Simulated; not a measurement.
**Sn2SeS (ordered alloy on rocksalt lattice): from bands to localised orbitals**

Aim: build maximally localised Wannier functions for Sn2SeS (ordered alloy on rocksalt lattice) from several sets of trial orbitals, and check spreads and centres, and how well the models interpolate the bands. The runs, in order: PBE, anion s p, 4×4×4; PBE, anion s p, 4×4×2; PBE, anion s p, 6×6×4; PBE, anion p, 4×4×4; PBE, all s p, disentangled, 4×4×4; r2SCAN, anion s p, 4×4×4; r2SCAN, anion p, 4×4×4; HSE06, anion s p, 4×4×4; HSE06, all s p, disentangled, 4×4×4 (level, trial orbitals, Wannier mesh).

Method: plane waves, PAW.

2 further runs of the same task are left out: 2 that didn't finish.

## Step 1: Starting point

Symmetry: P4/mmm, No. 123, tetragonal system. The conventional cell has a = 4.174 Å, b = 4.174 Å, c = 5.930 Å, α = 90.00°, β = 90.00°, γ = 90.00°. S (site symmetry 4/mmm) has 6 Sn at 2.95 to 2.97 Å as nearest neighbours. Around Sn (site symmetry 4/mmm) lie 4 Se at 2.95 Å and 2 S at 2.97 Å. Around Se (site symmetry 4/mmm) lie 6 Sn at 2.95 to 2.97 Å. Sn (site symmetry 4/mmm) has 4 S at 2.95 Å and 2 Se at 2.97 Å as nearest neighbours.

As a file:

```
S Sn Se
1.0
     4.17433    0.00000    0.00000
     0.00000    4.17433    0.00000
     0.00000    0.00000    5.93012
S Sn Se
1 2 1
Cartesian
  0.0000 0.0000 0.0000
  0.0000 0.0000 2.9651
  2.0872 2.0872 0.0000
  2.0872 2.0872 2.9651
```

Cell and atoms come from an earlier r2SCAN relaxation. No run includes spin-orbit coupling, which matters for Sn.

## Step 2: PBE, anion s p, 4×4×4

File input.yaml:

```yaml
crystal:
  lattice:
    - [4.1743298384, 0.0, 0.0]
    - [0.0, 4.1743298384, 0.0]
    - [0.0, 0.0, 5.9301221255]
  atoms:
    - { symbol: S, position: [0.0, 0.0, 0.0] }
    - { symbol: Sn, position: [0.0, 0.0, 0.5] }
    - { symbol: Se, position: [0.5, 0.5, 0.5] }
    - { symbol: Sn, position: [0.5, 0.5, 0.0] }
kpoints:
  mp_grid: { grid: [6, 6, 4] }
  band_path:
    path:
      - [[0.0, 0.0, 0.0], [5.916879459632e-51, 0.5, -5.466638023626e-35], [0.5, 0.5, -2.150166600134e-34], [0.0, 0.0, 0.0], [-6.405435132162e-51, -1.176257226042e-51, 0.5], [-6.405435132162e-51, 0.5, 0.5], [0.5, 0.5, 0.5], [-6.405435132162e-51, -1.176257226042e-51, 0.5]]
      - [[5.916879459632e-51, 0.5, -5.466638023626e-35], [-6.405435132162e-51, 0.5, 0.5]]
      - [[0.5, 0.5, -2.150166600134e-34], [0.5, 0.5, 0.5]]
    npoints: 10
hamiltonian:
  xc: pbe
scf:
  occupations: { method: fermi_dirac, width: 0.02 }
  n_extra_bands: 6
output:
  forces: false
  stress: false
  eigenvalues: true
  wannier:
    kmesh: [4, 4, 4]
    projections:
      - { species: S, l: s, shell: 3 }
      - { species: S, l: p, shell: 3 }
      - { species: Se, l: s, shell: 4 }
      - { species: Se, l: p, shell: 4 }
    minimise: true
    write_hr: true
    conv_tol: 1.0e-08
    max_iter: 3000
```

The run is started by

```console
$ dft run input.yaml --threads 4 --pin off --max-ram 3686MiB --backend cpu --events-out ev --progress --plain --runs-dir out
```

Output:

```text
Warning: RAYON_NUM_THREADS=4 ignored (pool sized by the plan → 4); use --threads N
scf.n_extra_bands = 6 over 25 filled bands (N_el = 50.0): the run solves 31 bands
Engine: dft, aarch64-unknown-linux-gnu
Pseudopotentials: kind: paw
Pseudopotential: S, paw, valence charge 6, recommended cutoff 420 eV (normal), S.paw
Pseudopotential: Sn, paw, valence charge 14, recommended cutoff 420 eV (normal), Sn.paw
Pseudopotential: Se, paw, valence charge 16, recommended cutoff 420 eV (normal), Se.paw
Functional definition: PBE
  parameter kappa = 0.804
  parameter beta = 0.06672455060314922
  exchange = pbe_x(kappa = kappa, mu = beta*pi^2/3)
  correlation = pbe_c(beta = beta)
Crystal: 4 atoms, lattice volume = 103.333 Å³
Basis set: ecut = 420 eV, 1963 PW (Γ)
Bands: 31, of which v1, the nominal top of the filled ones, is band 25 counted from 1 (24 counted from 0)
Symmetry: 16 space group operations
Space group: P4/mmm (ITA 123), of the structure as read, at distance tolerance 4.7e-5 Å
k-points: 30 of 144
Non-local potential: S, projectors of the file, l = 0: 2, l = 1: 2, l = 2: 2
Non-local potential: Sn, projectors of the file, l = 0: 2, l = 1: 2, l = 2: 2, l = 3: 2
Non-local potential: Se, projectors of the file, l = 0: 2, l = 1: 2, l = 2: 3, l = 3: 1
PAW form: soft (Blöchl's): semilocal exchange-correlation on the pseudo side does not see the compensation charge
PAW one-centre angular grid: S, 110 points (default); XC on 64 Gauss nodes
PAW one-centre angular grid: Sn, 590 points (default); XC on 64 Gauss nodes
PAW one-centre angular grid: Se, 590 points (default); XC on 64 Gauss nodes
Initial density: superposition of atomic densities (neutral atoms: chi_scale 0, normalization atom), corrected by the library's trained network
Initial wavefunctions: pseudopotential atomic-orbital guess
Functional: x = pbe(κ = 0.804, μ = 0.2195149727645171), c = pbe(β = 0.06672455060314922)
SCF iter   1: F=—  HF=-18421.199281 eV  |F-HF|=—  |Δ(HF+E_count)|=         —  Δρ=7.45e-4  dr2=8.34e-4  ethr=1.77e-3  ⟨swp⟩=7.9  Hψ=4198  notcnv=0
preconditioner: auto → Resta (q_TF=auto, 2.417 Å⁻¹)  ε∞=2.9  [insulator: Δε(μ)=0.489 eV  Ē_g=16.674 eV  σ=0.020 eV  W_gap=1.00  n_scr=28 (ndim 8)  ℏωp=23.1 eV  f_vac=0.004  D(μ)=0.00/eV (n_scr^D=0)  ε∞_Penn≈2.9]
SCF iter   2: F=—  HF=-18421.197836 eV  |F-HF|=—  |Δ(HF+E_count)|=   1.44e-3  Δρ=4.54e-4  dr2=2.63e-4  ethr=1.67e-6  ⟨swp⟩=2.1  Hψ=2027  notcnv=0  defer=21
SCF iter   3: F=—  HF=-18421.197841 eV  |F-HF|=—  |Δ(HF+E_count)|=   4.26e-6  Δρ=1.55e-4  dr2=3.92e-5  ethr=5.27e-7  ⟨swp⟩=2.1  Hψ=1483  notcnv=0  defer=21
SCF iter   4: F=—  HF=-18421.197853 eV  |F-HF|=—  |Δ(HF+E_count)|=   1.20e-5  Δρ=7.03e-5  dr2=4.07e-6  ethr=7.85e-8  ⟨swp⟩=2.3  Hψ=1491  notcnv=0  defer=21
SCF iter   5: F=—  HF=-18421.197851 eV  |F-HF|=—  |Δ(HF+E_count)|=   1.78e-6  Δρ=1.76e-5  dr2=3.43e-7  ethr=8.13e-9  ⟨swp⟩=2.0  Hψ=1517  notcnv=0  defer=21
SCF iter   6: F=-18421.197851 eV  HF=-18421.197851 eV  |F-HF|=8.04e-9  |Δ(HF+E_count)|=   1.71e-7  Δρ=4.16e-6  dr2=1.61e-8  ethr=2.00e-10  ⟨swp⟩=6.0  Hψ=3361  notcnv=0
SCF 1 converged in 6 iterations: F = -18421.197851 eV  dr2 = 1.61e-8
NSCF: frozen V_eff on 93 k-points
NSCF: frozen V_eff on 22 k-points
the Wannier pass solved 22 of the 64 points of its mesh, and has the states at the others by symmetry: states obtained by the crystal's operations at points that were solved too leave a residual of 4.05e-13 eV (read by the count's bands and the next), within 6.67e-6 eV
SCF converged after 6 iterations
Free energy (F): -18421.197851 eV
Harris-Foulkes:  -18421.197851 eV  (|F-HF|=8.04e-9)
Internal energy: -18421.197851 eV  (E = F + TS)
E sigma→0 (E₀):  -18421.197851 eV
Entropy (-TS):   -0.000000 eV (-0.000 meV/atom)
Fermi energy:    9.191915 eV
--- Per-component energies (eV) ---
  E_band       = -580.322998
  E_kinetic    = 594.163369
  E_local      = -4608.924692  (includes V_loc(G=0)·N_el)
  E_nonlocal   = -633.020393
  E_hartree    = 2465.076446
  E_xc         = -968.137805
  E_vxc        = -378.946620  (∫ρ·V_xc dr)
  E_paw        = -10776.330331  (= ΣΔE_a)
  E_vpaw       = -483.747169  (= ΣTr[D̂ρ^β])
  E_aug_tail   = -0.000598  (compensation charges beyond the density's cutoff)
  E_ewald      = -4494.023846
  E_smearing   = -0.000000  (= −TS)
  E_closure    = -0.000000  (closes the sum)
  Σ components = -18421.197851   (vs F -18421.197851, Δ=0.00e0)
--- Band table (eV; the first three rows and the last of 30) ---
  k-point 0: bands = ["-38.9419", "-38.9399", "-38.9376", "-38.9365", "-38.9365", "-12.7880", "-12.7635", "-12.7588", "-12.7588", "-12.7458", "-12.7432", "-12.7390", "-12.7295", "-12.7247", "-12.7247", "-5.1124", "-3.6782", "2.9590", "3.2326", "3.9321", "5.0895", "5.0895", "6.4823", "6.4823", "6.5213", "11.9178", "13.3005", "13.4413", "13.4413", "14.3205", "14.3205"]
  k-point 1: bands = ["-38.9419", "-38.9399", "-38.9376", "-38.9365", "-38.9365", "-12.7832", "-12.7632", "-12.7572", "-12.7572", "-12.7452", "-12.7452", "-12.7393", "-12.7301", "-12.7265", "-12.7265", "-4.9797", "-3.8930", "2.3224", "3.2514", "4.8173", "5.2639", "5.2639", "6.2440", "6.2440", "7.5208", "11.2888", "12.1492", "13.2260", "13.2260", "13.2800", "13.9350"]
  k-point 2: bands = ["-38.9419", "-38.9399", "-38.9376", "-38.9365", "-38.9365", "-12.7775", "-12.7628", "-12.7554", "-12.7554", "-12.7481", "-12.7445", "-12.7397", "-12.7308", "-12.7285", "-12.7285", "-4.7665", "-4.1865", "2.3738", "2.5705", "5.6847", "5.6847", "5.7604", "5.7604", "7.0315", "7.1941", "10.8543", "11.1381", "12.7320", "12.9652", "13.2694", "13.2694"]
  k-point 29: bands = ["-38.9420", "-38.9397", "-38.9376", "-38.9365", "-38.9365", "-12.7688", "-12.7636", "-12.7626", "-12.7595", "-12.7595", "-12.7378", "-12.7327", "-12.7327", "-12.7308", "-12.7131", "-3.9555", "-3.4289", "1.9418", "1.9960", "3.8506", "3.8506", "4.1417", "4.1417", "7.7463", "8.0961", "10.4843", "10.4850", "13.1133", "13.1133", "13.8800", "13.8800"]
Wannier search: line search 1 of at most 3000: gauge-dependent spread (as the search counts it) 4.7248368 Å², largest recent change 1.8e-1 Å² and fall left 4.2e-4 Å² against conv_tol 1.0e-8 Å², 0 stops escaped
```

Wall time 4.4 s (4 threads of Arm Neoverse V1, shared host); peak memory 0.44 GiB.

wannier.win, as written (k points left out):

```
! dft wannier90 interface
! projections by site (counted from 0) and shell: 0 3S, 0 3P, 2 4S, 2 4P
! states of the run's bands (counted from 1): 16-17, combinations of 18-25
! their least projectability: 0.6588
num_bands = 8
num_wann  = 8
num_iter  = 2000
conv_tol = 1e-8
conv_window = 5
guiding_centres = true
write_hr = true

begin unit_cell_cart
Ang
  4.1743298384  0.0  0.0
  0.0  4.1743298384  0.0
  0.0  0.0  5.9301221255
end unit_cell_cart

begin atoms_frac
S  0.0  0.0  0.0
Sn  0.0  0.0  0.5
Se  0.5  0.5  0.5
Sn  0.5  0.5  0.0
end atoms_frac

mp_grid = 4 4 4
```

wannier.win names the bands that the functions span: 16-17, combinations of 18-25 (counted from 1; 25 are filled). Combinations are drawn from entangled bands, so such a model needn't follow any one band.

The head of wannier.spreads.toml:

```toml
omega_i_ang2 = 16.813240575702906
omega_d_ang2 = 0.0021892870333085133
omega_od_ang2 = 2.712245765237742
omega_total_ang2 = 19.527675627973956
least_projectability = 0.6587793827106928
b_vectors_match_mmn = true
n_iter = 80
converged = true
rejected_fitted_steps = 1
```

The functions (centres in Å, on-site energies from the top of the filled bands):

| n | x | y | z | spread (Å²) | on-site (eV) | nearest atoms | distance (Å) |
| --- | --- | --- | --- | --- | --- | --- | --- |
| 1 | 0.407 | 0.333 | -0.180 | 2.236 | -6.442 | S1 | 0.56 |
| 2 | 0.005 | 0.008 | 0.527 | 2.733 | -6.031 | S1 | 0.53 |
| 3 | -0.501 | 0.177 | -0.167 | 2.237 | -6.410 | S1 | 0.56 |
| 4 | 0.084 | -0.527 | -0.161 | 2.238 | -6.392 | S1 | 0.56 |
| 5 | 1.571 | 2.293 | 3.145 | 2.449 | -6.750 | Se3 | 0.58 |
| 6 | 2.090 | 2.094 | 2.404 | 2.738 | -6.462 | Se3 | 0.56 |
| 7 | 2.527 | 2.419 | 3.154 | 2.445 | -6.775 | Se3 | 0.58 |
| 8 | 2.156 | 1.532 | 3.136 | 2.452 | -6.726 | Se3 | 0.59 |

The largest hoppings ⟨m, 0|H|n, R⟩, one of each Hermitian pair (signs follow the phases of the functions):

| m | n | R | distance (Å) | t (eV) |
| --- | --- | --- | --- | --- |
| 5 | 7 | 0 0 0 | 0.96 | -2.316 |
| 7 | 8 | 0 0 0 | 0.96 | 2.304 |
| 5 | 8 | 0 0 0 | 0.96 | 2.292 |
| 1 | 3 | 0 0 0 | 0.92 | 2.255 |
| 1 | 4 | 0 0 0 | 0.92 | 2.246 |
| 3 | 4 | 0 0 0 | 0.92 | -2.230 |
| 6 | 7 | 0 0 0 | 0.93 | 2.191 |
| 5 | 6 | 0 0 0 | 0.93 | 2.179 |
| 6 | 8 | 0 0 0 | 0.93 | -2.167 |
| 1 | 2 | 0 0 0 | 0.88 | -2.112 |
| 2 | 3 | 0 0 0 | 0.88 | 2.096 |
| 2 | 4 | 0 0 0 | 0.88 | 2.087 |
| 7 | 5 | 1 0 0 | 3.22 | -0.585 |
| 7 | 8 | 0 1 0 | 3.31 | 0.484 |

Interpolated bands at the corners of the path, eV from the top of the filled bands:

| point | e1 | e2 | e3 | e4 | e5 | e6 | e7 | e8 |
| --- | --- | --- | --- | --- | --- | --- | --- | --- |
| Γ | -14.22 | -12.79 | -5.88 | -4.02 | -4.02 | -2.63 | -2.63 | -2.59 |
| X | -13.47 | -12.91 | -7.18 | -5.98 | -4.44 | -4.26 | -2.55 | -2.44 |
| M | -13.09 | -12.57 | -5.89 | -5.89 | -4.08 | -4.04 | -4.04 | -3.93 |
| Γ | -14.22 | -12.79 | -5.88 | -4.02 | -4.02 | -2.63 | -2.63 | -2.59 |
| Z | -13.87 | -13.29 | -5.09 | -3.91 | -3.42 | -3.42 | -3.35 | -3.35 |
| R | -13.43 | -12.86 | -8.44 | -8.32 | -2.44 | -2.41 | -2.37 | -2.31 |
| A | -13.06 | -12.54 | -5.26 | -5.26 | -4.97 | -4.97 | -2.41 | -1.97 |
| Z | -13.87 | -13.29 | -5.09 | -3.91 | -3.42 | -3.42 | -3.35 | -3.35 |
| X | -13.47 | -12.91 | -7.18 | -5.98 | -4.44 | -4.26 | -2.55 | -2.44 |
| R | -13.43 | -12.86 | -8.44 | -8.32 | -2.44 | -2.41 | -2.37 | -2.31 |
| M | -13.09 | -12.57 | -5.89 | -5.89 | -4.08 | -4.04 | -4.04 | -3.93 |
| A | -13.06 | -12.54 | -5.26 | -5.26 | -4.97 | -4.97 | -2.41 | -1.97 |

Along the path each interpolated band stays within 0.04, 0.04, 1.72, 1.67, 0.77, 0.32, 1.47, 1.42 eV of the nearest computed level, from the lowest band up.

Misses of an eV or more mean that the model does not follow those bands.

## Step 3: PBE, anion s p, 4×4×2

input.yaml: that of step 2 with these lines changed.

```diff
@@ -28,3 +28,3 @@
   wannier:
-    kmesh: [4, 4, 4]
+    kmesh: [4, 4, 2]
     projections:
@@ -38 +38,5 @@
     max_iter: 3000
+  write_density: true
+  write_potential: true
+  elf: true
+  volumetric_format: npy
```

The run is started by

```console
$ dft run input.yaml --threads 4 --pin off --max-ram 3686MiB --backend cpu --events-out ev --progress --plain --runs-dir out
```

Output:

```text
Warning: RAYON_NUM_THREADS=4 ignored (pool sized by the plan → 4); use --threads N
scf.n_extra_bands = 6 over 25 filled bands (N_el = 50.0): the run solves 31 bands
Engine: dft, aarch64-unknown-linux-gnu
Pseudopotentials: kind: paw
Pseudopotential: S, paw, valence charge 6, recommended cutoff 420 eV (normal), S.paw
Pseudopotential: Sn, paw, valence charge 14, recommended cutoff 420 eV (normal), Sn.paw
Pseudopotential: Se, paw, valence charge 16, recommended cutoff 420 eV (normal), Se.paw
Functional definition: PBE
  parameter kappa = 0.804
  parameter beta = 0.06672455060314922
  exchange = pbe_x(kappa = kappa, mu = beta*pi^2/3)
  correlation = pbe_c(beta = beta)
Crystal: 4 atoms, lattice volume = 103.333 Å³
Basis set: ecut = 420 eV, 1963 PW (Γ)
Bands: 31, of which v1, the nominal top of the filled ones, is band 25 counted from 1 (24 counted from 0)
Symmetry: 16 space group operations
Space group: P4/mmm (ITA 123), of the structure as read, at distance tolerance 4.7e-5 Å
k-points: 30 of 144
Non-local potential: S, projectors of the file, l = 0: 2, l = 1: 2, l = 2: 2
Non-local potential: Sn, projectors of the file, l = 0: 2, l = 1: 2, l = 2: 2, l = 3: 2
Non-local potential: Se, projectors of the file, l = 0: 2, l = 1: 2, l = 2: 3, l = 3: 1
PAW form: soft (Blöchl's): semilocal exchange-correlation on the pseudo side does not see the compensation charge
PAW one-centre angular grid: S, 110 points (default); XC on 64 Gauss nodes
PAW one-centre angular grid: Sn, 590 points (default); XC on 64 Gauss nodes
PAW one-centre angular grid: Se, 590 points (default); XC on 64 Gauss nodes
Initial density: superposition of atomic densities (neutral atoms: chi_scale 0, normalization atom), corrected by the library's trained network
Initial wavefunctions: pseudopotential atomic-orbital guess
Functional: x = pbe(κ = 0.804, μ = 0.2195149727645171), c = pbe(β = 0.06672455060314922)
SCF iter   1: F=—  HF=-18421.199281 eV  |F-HF|=—  |Δ(HF+E_count)|=         —  Δρ=7.45e-4  dr2=8.34e-4  ethr=1.77e-3  ⟨swp⟩=7.9  Hψ=4198  notcnv=0
preconditioner: auto → Resta (q_TF=auto, 2.417 Å⁻¹)  ε∞=2.9  [insulator: Δε(μ)=0.489 eV  Ē_g=16.674 eV  σ=0.020 eV  W_gap=1.00  n_scr=28 (ndim 8)  ℏωp=23.1 eV  f_vac=0.004  D(μ)=0.00/eV (n_scr^D=0)  ε∞_Penn≈2.9]
SCF iter   2: F=—  HF=-18421.197836 eV  |F-HF|=—  |Δ(HF+E_count)|=   1.44e-3  Δρ=4.54e-4  dr2=2.63e-4  ethr=1.67e-6  ⟨swp⟩=2.1  Hψ=2027  notcnv=0  defer=21
SCF iter   3: F=—  HF=-18421.197841 eV  |F-HF|=—  |Δ(HF+E_count)|=   4.26e-6  Δρ=1.55e-4  dr2=3.92e-5  ethr=5.27e-7  ⟨swp⟩=2.1  Hψ=1483  notcnv=0  defer=21
SCF iter   4: F=—  HF=-18421.197853 eV  |F-HF|=—  |Δ(HF+E_count)|=   1.20e-5  Δρ=7.03e-5  dr2=4.07e-6  ethr=7.85e-8  ⟨swp⟩=2.3  Hψ=1491  notcnv=0  defer=21
SCF iter   5: F=—  HF=-18421.197851 eV  |F-HF|=—  |Δ(HF+E_count)|=   1.78e-6  Δρ=1.76e-5  dr2=3.43e-7  ethr=8.13e-9  ⟨swp⟩=2.0  Hψ=1517  notcnv=0  defer=21
SCF iter   6: F=-18421.197851 eV  HF=-18421.197851 eV  |F-HF|=8.04e-9  |Δ(HF+E_count)|=   1.71e-7  Δρ=4.16e-6  dr2=1.61e-8  ethr=2.00e-10  ⟨swp⟩=6.0  Hψ=3361  notcnv=0
SCF 1 converged in 6 iterations: F = -18421.197851 eV  dr2 = 1.61e-8
NSCF: frozen V_eff on 93 k-points
NSCF: frozen V_eff on 15 k-points
the Wannier pass solved 15 of the 32 points of its mesh, and has the states at the others by symmetry: states obtained by the crystal's operations at points that were solved too leave a residual of 2.84e-13 eV (read by the count's bands and the next), within 1.67e-5 eV
SCF converged after 6 iterations
Free energy (F): -18421.197851 eV
Harris-Foulkes:  -18421.197851 eV  (|F-HF|=8.04e-9)
Internal energy: -18421.197851 eV  (E = F + TS)
E sigma→0 (E₀):  -18421.197851 eV
Entropy (-TS):   -0.000000 eV (-0.000 meV/atom)
Fermi energy:    9.191915 eV
--- Per-component energies (eV) ---
  E_band       = -580.322998
  E_kinetic    = 594.163369
  E_local      = -4608.924692  (includes V_loc(G=0)·N_el)
  E_nonlocal   = -633.020393
  E_hartree    = 2465.076446
  E_xc         = -968.137805
  E_vxc        = -378.946620  (∫ρ·V_xc dr)
  E_paw        = -10776.330331  (= ΣΔE_a)
  E_vpaw       = -483.747169  (= ΣTr[D̂ρ^β])
  E_aug_tail   = -0.000598  (compensation charges beyond the density's cutoff)
  E_ewald      = -4494.023846
  E_smearing   = -0.000000  (= −TS)
  E_closure    = -0.000000  (closes the sum)
  Σ components = -18421.197851   (vs F -18421.197851, Δ=0.00e0)
--- Band table (eV; the first three rows and the last of 30) ---
  k-point 0: bands = ["-38.9419", "-38.9399", "-38.9376", "-38.9365", "-38.9365", "-12.7880", "-12.7635", "-12.7588", "-12.7588", "-12.7458", "-12.7432", "-12.7390", "-12.7295", "-12.7247", "-12.7247", "-5.1124", "-3.6782", "2.9590", "3.2326", "3.9321", "5.0895", "5.0895", "6.4823", "6.4823", "6.5213", "11.9178", "13.3005", "13.4413", "13.4413", "14.3205", "14.3205"]
  k-point 1: bands = ["-38.9419", "-38.9399", "-38.9376", "-38.9365", "-38.9365", "-12.7832", "-12.7632", "-12.7572", "-12.7572", "-12.7452", "-12.7452", "-12.7393", "-12.7301", "-12.7265", "-12.7265", "-4.9797", "-3.8930", "2.3224", "3.2514", "4.8173", "5.2639", "5.2639", "6.2440", "6.2440", "7.5208", "11.2888", "12.1492", "13.2260", "13.2260", "13.2800", "13.9350"]
  k-point 2: bands = ["-38.9419", "-38.9399", "-38.9376", "-38.9365", "-38.9365", "-12.7775", "-12.7628", "-12.7554", "-12.7554", "-12.7481", "-12.7445", "-12.7397", "-12.7308", "-12.7285", "-12.7285", "-4.7665", "-4.1865", "2.3738", "2.5705", "5.6847", "5.6847", "5.7604", "5.7604", "7.0315", "7.1941", "10.8543", "11.1381", "12.7320", "12.9652", "13.2694", "13.2694"]
  k-point 29: bands = ["-38.9420", "-38.9397", "-38.9376", "-38.9365", "-38.9365", "-12.7688", "-12.7636", "-12.7626", "-12.7595", "-12.7595", "-12.7378", "-12.7327", "-12.7327", "-12.7308", "-12.7131", "-3.9555", "-3.4289", "1.9418", "1.9960", "3.8506", "3.8506", "4.1417", "4.1417", "7.7463", "8.0961", "10.4843", "10.4850", "13.1133", "13.1133", "13.8800", "13.8800"]
Wannier search: line search 1 of at most 3000: gauge-dependent spread (as the search counts it) 4.5499080 Å², largest recent change 1.4e-1 Å² and fall left 3.8e-4 Å² against conv_tol 1.0e-8 Å², 0 stops escaped
```

It took 3.8 s on 4 threads of Arm Neoverse V1, shared host; peak memory 0.46 GiB.

wannier.win names the bands that the functions span: 16-17, combinations of 18-25 (counted from 1; 25 are filled). Combinations are drawn from entangled bands, so such a model needn't follow any one band.

The head of wannier.spreads.toml:

```toml
omega_i_ang2 = 14.9067481809671
omega_d_ang2 = 0.00194803684990674
omega_od_ang2 = 2.638764356438534
omega_total_ang2 = 17.54746057425554
least_projectability = 0.6587793826895806
b_vectors_match_mmn = true
n_iter = 69
converged = true
rejected_fitted_steps = 2
```

The functions (centres in Å, on-site energies from the top of the filled bands):

| n | x | y | z | spread (Å²) | on-site (eV) | nearest atoms | distance (Å) |
| --- | --- | --- | --- | --- | --- | --- | --- |
| 1 | 0.456 | 0.282 | 0.152 | 2.096 | -6.412 | S1 | 0.56 |
| 2 | -0.001 | -0.009 | -0.535 | 2.118 | -5.767 | S1 | 0.54 |
| 3 | -0.470 | 0.258 | 0.154 | 2.095 | -6.419 | S1 | 0.56 |
| 4 | 0.015 | -0.538 | 0.172 | 2.081 | -6.478 | S1 | 0.56 |
| 5 | 2.120 | 1.517 | 2.788 | 2.282 | -6.890 | Se3 | 0.60 |
| 6 | 2.086 | 2.079 | 3.529 | 2.273 | -6.106 | Se3 | 0.56 |
| 7 | 1.580 | 2.344 | 2.804 | 2.298 | -6.828 | Se3 | 0.59 |
| 8 | 2.561 | 2.400 | 2.809 | 2.303 | -6.808 | Se3 | 0.59 |

Along the path each interpolated band stays within 0.04, 0.04, 1.72, 1.67, 0.78, 0.39, 1.48, 1.42 eV of the nearest computed level, from the lowest band up.

Misses of an eV or more mean that the model does not follow those bands.

(Part 1 of 4 ends here.)
